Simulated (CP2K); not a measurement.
# C9H6N2 (SMILES C=N/C(C#CC)=C\C#CC#N): MNDOD

Aim: the energy difference between two shapes of C9H6N2 at MNDOD, from 2 runs. 

The calculation is run with CP2K 2026.2.

3 further runs of the same task are left out: 3 that didn't finish.

## (1) The molecule

The species is C9H6N2 (17 atoms), meant as a singlet with charge 0. As SMILES, `C=N/C(C#CC)=C\C#CC#N`. The coordinates come from a GFN2-xTB relaxation. This is one conformer, not always the lowest.

Bond lengths: C1–N2 1.255 Å, N2–C3 1.379 Å, C3–C4 1.415 Å, C4–C5 1.205 Å, C5–C6 1.442 Å, C3–C7 1.362 Å, C7–C8 1.387 Å, C8–C9 1.217 Å, C9–C10 1.355 Å, C10–N11 1.152 Å, C1–H12 1.094 Å, C1–H13 1.080 Å, C6–H14 1.090 Å, C6–H15 1.090 Å, C6–H16 1.090 Å, C7–H17 1.081 Å. Some angles: C1–N2–C3 124.6°, N2–C3–C4 119.3°, N2–C3–C7 119.8°, C4–C3–C7 120.8°, C3–C4–C5 176.0°, C4–C5–C6 177.8°, C3–C7–C8 122.8°, C7–C8–C9 179.5°, C8–C9–C10 179.8°, C9–C10–N11 179.7°.

## (2) The energy at MNDOD

The input, molecule.inp:

```
&GLOBAL
   PROJECT molecule
   RUN_TYPE ENERGY
   PRINT_LEVEL MEDIUM
&END GLOBAL
&FORCE_EVAL
   METHOD Quickstep
   &DFT
      ! Quickstep
      &QS
         METHOD MNDOD
         EPS_DEFAULT 1.0E-10
         &SE
            &COULOMB
               CUTOFF [angstrom] 50
               RC_RANGE [angstrom] 0
            &END COULOMB
            &EXCHANGE
               CUTOFF [angstrom] 50
               RC_RANGE [angstrom] 0
            &END EXCHANGE
         &END SE
      &END QS
      ! isolated system
      &POISSON
         PERIODIC NONE
         POISSON_SOLVER ANALYTIC
      &END POISSON
      ! SCF settings
      &SCF
         SCF_GUESS ATOMIC
         EPS_SCF 1.0E-06
         MAX_SCF 50
         &OT
            MINIMIZER DIIS
            PRECONDITIONER FULL_ALL
         &END OT
         &OUTER_SCF
            EPS_SCF 1.0E-06
            MAX_SCF 5
         &END OUTER_SCF
      &END SCF
      &PRINT
         &MOMENTS
            PERIODIC F
            REFERENCE COM
            MAX_MOMENT 1
         &END MOMENTS
         &MO_CUBES
            NLUMO 1
            NHOMO -1
            WRITE_CUBE F
         &END MO_CUBES
         &HIRSHFELD OFF
         &END HIRSHFELD
      &END PRINT
   &END DFT
   ! structure
   &SUBSYS
      ! vacuum box
      &CELL
         ABC 18.4 13.3 9.8
         PERIODIC NONE
      &END CELL
      &COORD
         C      9.901910     8.369530     4.949105
         N      9.420320     7.296250     4.511345
         C      9.915740     6.041370     4.798185
         C     11.316200     5.846010     4.855865
         C     12.517260     5.762990     4.897815
         C     13.949610     5.610220     4.958365
         C      9.059680     4.993270     4.949785
         C      7.680830     5.138290     4.912545
         C      6.470300     5.254770     4.877535
         C      5.122400     5.383860     4.842285
         N      3.975900     5.493330     4.817905
         H     10.722290     8.436670     5.669165
         H      9.461590     9.295750     4.609665
         H     14.424100     6.578620     5.115245
         H     14.314470     5.185410     4.023115
         H     14.220250     4.943300     5.776885
         H      9.450870     4.004250     5.145295
      &END COORD
   &END SUBSYS
&END FORCE_EVAL
```

On the command line:

```console
$ OMP_NUM_THREADS=1 cp2k.psmp -i molecule.inp > molecule.out 2>&1
```

Standard output, cut to the lines that bear on the results:

```text
CP2K| version string:                                       CP2K version 2026.2
[...]
 GLOBAL| Method name                                                        CP2K
[...]
 GLOBAL| Run type                                                         ENERGY
[...]
                             - Atoms:                                         17
[...]
                             - Spherical basis functions:                     50
[...]
 Number of electrons:                                                         52
[...]
     1 OT DIIS     0.15E+00    0.0     0.35132581       -44.9834514162 -4.50E+01
[...]
    10 OT DIIS     0.15E+00    0.0     0.00000058       -60.4303370392 -2.62E-10
  *** SCF run converged in    10 steps ***
  Core-core repulsion energy [eV]:                           5352.00937318885281
  Core Hamiltonian energy [eV]:                             -2558.92736008230213
  Two-electron integral energy [eV]:                        -8874.95022172137033
  Electronic energy [eV]:                                   -6996.40247094298684
  Total energy [eV]:                                        -1644.39309775413449
  Atomic reference energy [eV]:                              1651.12635773910688
  Heat of formation [kcal/mol]:                               155.27267625029310
[...]
 SE_DIPOLE| Moment [Debye]         -5.44159842      -0.66704249      -1.16025864
 SE_DIPOLE| Derivative [a.u.]       0.00000000       0.00000000       0.00000000
 *** WARNING in qs_scf_post_se.F:140 :: Printing of MO cube files not ***
 *** implemented for Semi-Empirical method.                           ***
 ENERGY| Total FORCE_EVAL ( QS ) energy [hartree]            -60.430337039177644
[...]
```

Wall time 1.9 s (1 thread of AMD EPYC 7R43 (Zen 3), shared host); peak memory 0.18 GiB.

## (3) The distorted shape

The input, mol.inp:

```
&GLOBAL
 PROJECT_NAME mol
 RUN_TYPE ENERGY
 PRINT_LEVEL MEDIUM
&END GLOBAL
&FORCE_EVAL
 METHOD Quickstep
 &DFT
  &QS
   METHOD MNDOD
   EPS_DEFAULT 1.0E-10
   &SE
    &COULOMB
     CUTOFF [angstrom] 50
     RC_RANGE [angstrom] 0
    &END COULOMB
    &EXCHANGE
     CUTOFF [angstrom] 50
     RC_RANGE [angstrom] 0
    &END EXCHANGE
   &END SE
  &END QS
  &POISSON
   PERIODIC NONE
   POISSON_SOLVER ANALYTIC
  &END POISSON
  &SCF
   SCF_GUESS ATOMIC
   EPS_SCF 1.0E-06
   MAX_SCF 50
   &OT
    MINIMIZER DIIS
    PRECONDITIONER FULL_ALL
   &END OT
   &OUTER_SCF
    EPS_SCF 1.0E-06
    MAX_SCF 5
   &END OUTER_SCF
  &END SCF
  &PRINT
   &MOMENTS
    PERIODIC F
    REFERENCE COM
    MAX_MOMENT 1
   &END MOMENTS
   &MO_CUBES
    NLUMO 1
    NHOMO -1
    WRITE_CUBE F
   &END MO_CUBES
   &HIRSHFELD OFF
   &END HIRSHFELD
  &END PRINT
 &END DFT
 &SUBSYS
  &CELL
   ABC 18.5 13.3 9.8
   PERIODIC NONE
  &END CELL
  &COORD
   C      9.956815     8.385752     4.933022
   N      9.490183     7.322024     4.491966
   C      9.972565     6.067616     4.784486
   C     11.359392     5.839990     4.847360
   C     12.561293     5.777238     4.864853
   C     13.993243     5.654596     4.948807
   C      9.123871     5.009218     4.960404
   C      7.706856     5.151733     4.889622
   C      6.492254     5.261514     4.883792
   C      5.208426     5.402506     4.834449
   N      4.019101     5.497736     4.812606
   H     10.778035     8.428813     5.679140
   H      9.522365     9.323546     4.619822
   H     14.480899     6.598771     5.122740
   H     14.346674     5.170017     4.011968
   H     14.300260     4.956296     5.788032
   H      9.496235     3.976454     5.119666
  &END COORD
 &END SUBSYS
&END FORCE_EVAL
```

On the command line:

```console
$ OMP_NUM_THREADS=1 cp2k.psmp -i mol.inp -o mol.out
```

Standard output, cut to the lines that bear on the results:

```text
CP2K| version string:                                       CP2K version 2026.2
[...]
 GLOBAL| Method name                                                        CP2K
[...]
 GLOBAL| Run type                                                         ENERGY
[...]
                             - Atoms:                                         17
[...]
                             - Spherical basis functions:                     50
[...]
 Number of electrons:                                                         52
[...]
     1 OT DIIS     0.15E+00    0.0     0.35261002       -45.0489845486 -4.50E+01
[...]
    13 OT DIIS     0.15E+00    0.0     0.00000073       -60.4180633748 -1.93E-09
  *** SCF run converged in    13 steps ***
  Core-core repulsion energy [eV]:                           5345.03342623696426
  Core Hamiltonian energy [eV]:                             -2557.22578331527075
  Two-electron integral energy [eV]:                        -8863.73351456603996
  Electronic energy [eV]:                                   -6989.09254059829163
  Total energy [eV]:                                        -1644.05911436132646
  Atomic reference energy [eV]:                              1651.12635773910688
  Heat of formation [kcal/mol]:                               162.97451686541618
[...]
 SE_DIPOLE| Moment [Debye]         -5.62728768      -0.73691611      -1.12634484
 SE_DIPOLE| Derivative [a.u.]       0.00000000       0.00000000       0.00000000
 *** WARNING in qs_scf_post_se.F:140 :: Printing of MO cube files not ***
 *** implemented for Semi-Empirical method.                           ***
 ENERGY| Total FORCE_EVAL ( QS ) energy [hartree]            -60.418063374796276
[...]
```

It took 2 s on 1 thread of AMD EPYC 7R43 (Zen 3), shared host; peak memory 0.18 GiB.

## (4) What came out

Level: MNDOD.

| quantity | value |
| --- | --- |
| first shape: total energy | -60.43034 Eh |
| first shape: dipole moment | 5.60 D |
| first shape: heat of formation | 155.3 kcal/mol |
| distorted shape: total energy | -60.41806 Eh |
| distorted shape: dipole moment | 5.79 D |
| distorted shape: heat of formation | 163.0 kcal/mol |
| energy change with the atoms displaced | 0.334 eV |

With the atoms displaced the energy rises by 0.33 eV (7.7 kcal/mol). The first shape isn't relaxed at this level, so the change isn't measured from a minimum.
